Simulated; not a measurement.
# CaI4: from a guess to a relaxed structure

Aim: relax a trial structure of CaI4 and see where it ends.

Program: an electronic-structure code. Level of theory: DFT PBE, scalar-relativistic, plane waves, PAW. These are calculated values, not measurements.

## (1) The starting structure

Symmetry: P4/mmm, No. 123, tetragonal system. Conventional cell: a = 5.413 Å, b = 5.413 Å, c = 7.656 Å, α = 90.00°, β = 90.00°, γ = 90.00°. Around Ca (site symmetry 4/mmm) lie 8 I at 3.31 Å. Around I (site symmetry 2mm) lie 2 Ca at 3.31 Å.

Structure file:

```cif
data_structure
_symmetry_space_group_name_H-M 'P 1'
_symmetry_Int_Tables_number 1
_cell_length_a 5.4134
_cell_length_b 5.4134
_cell_length_c 7.6557
_cell_angle_alpha 90.000
_cell_angle_beta 90.000
_cell_angle_gamma 90.000
_cell_volume 224.35
loop_
_atom_site_label
_atom_site_type_symbol
_atom_site_fract_x
_atom_site_fract_y
_atom_site_fract_z
_atom_site_occupancy
Ca1 Ca 0.00000 0.00000 0.00000 1
I1 I 0.50000 0.00000 0.25000 1
I2 I 0.00000 0.50000 0.75000 1
I3 I 0.50000 0.00000 0.75000 1
I4 I 0.00000 0.50000 0.25000 1
```

Recipe of the guess: ordered vacancies on the cation sites of fluorite (P4/mmm, No. 123). Its size is a rough estimate.

## (2) Probe: one point on a coarse mesh

File input.yaml:

```yaml
crystal:
  lattice:
    - [5.41337233, 0.0, 0.0]
    - [0.0, 5.41337233, 0.0]
    - [0.0, 0.0, 7.65566457]
  atoms:
    - { symbol: Ca, position: [0.0, 0.0, 0.0] }
    - { symbol: I, position: [0.5, 0.0, 0.25] }
    - { symbol: I, position: [0.0, 0.5, 0.75] }
    - { symbol: I, position: [0.5, 0.0, 0.75] }
    - { symbol: I, position: [0.0, 0.5, 0.25] }
basis:
  ecutwfc: 420
kpoints:
  mp_grid: { grid: [4, 4, 2] }
hamiltonian:
  xc: pbe
scf:
  occupations: { method: gaussian, width: 0.1 }
  lower_state_search: "off"
output:
  forces: true
  stress: true
  eigenvalues: true
```

Run with:

```
> dft run input.yaml --threads 1 --pin off --max-ram 2048MiB --backend cpu --events-out ev --progress --plain --runs-dir out
```

The program printed, shortened:

```text
Warning: RAYON_NUM_THREADS=1 ignored (pool sized by the plan → 1); use --threads N
[...]
Pseudopotentials: kind: paw
Pseudopotential: Ca, paw, valence charge 10, recommended cutoff 420 eV (normal), Ca.paw
Pseudopotential: I, paw, valence charge 17, recommended cutoff 420 eV (normal), I.paw
Functional definition: PBE
[...]
Crystal: 5 atoms, lattice volume = 224.346 Å³
Basis set: ecut = 420 eV, 4333 PW (Γ), exchange–correlation on 80×80×108 points (8 copies of the dense FFT grid, shifted against one another)
Bands: 47, of which v1, the nominal top of the filled ones, is band 39 counted from 1 (38 counted from 0)
Symmetry: 16 space group operations
Space group: P4/mmm (ITA 123), of the structure as read, at distance tolerance 6.1e-5 Å
[...]
SCF converged after 8 iterations
Free energy (F): -31872.051672 eV
[...]
E sigma→0 (E₀):  -31872.031678 eV
Entropy (-TS):   -0.039988 eV (-7.998 meV/atom)
Fermi energy:    3.856928 eV
[...]
--- Forces (eV/Å), atoms counted from 1 ---
  atom   1  Ca     0.00000000     0.00000000     0.00000000
  atom   2  I     -0.00000000     0.00000000    -0.12369516
  atom   3  I      0.00000000     0.00000000     0.12369516
  atom   4  I      0.00000000     0.00000000     0.12369516
  atom   5  I     -0.00000000     0.00000000    -0.12369516
[...]
--- Stress (GPa, compression-positive) ---
       -0.394050      -0.000000      -0.000000
       -0.000000      -0.394050       0.000000
       -0.000000       0.000000      -1.367264
  P = ⅓ Tr σ = -0.7185 GPa (-7.185 kbar)
--- Band table (eV; the first three rows and the last of 12) ---
[...]
```

It took 8.1 s on 1 thread of Arm Neoverse V1, shared host; peak memory 0.46 GiB.

From the probe: pressure -0.7 GPa, largest force 0.12 eV/Å, gap on this mesh none (metal). The relaxation goes to the converged mesh at once.

[end of part 1 of 3]
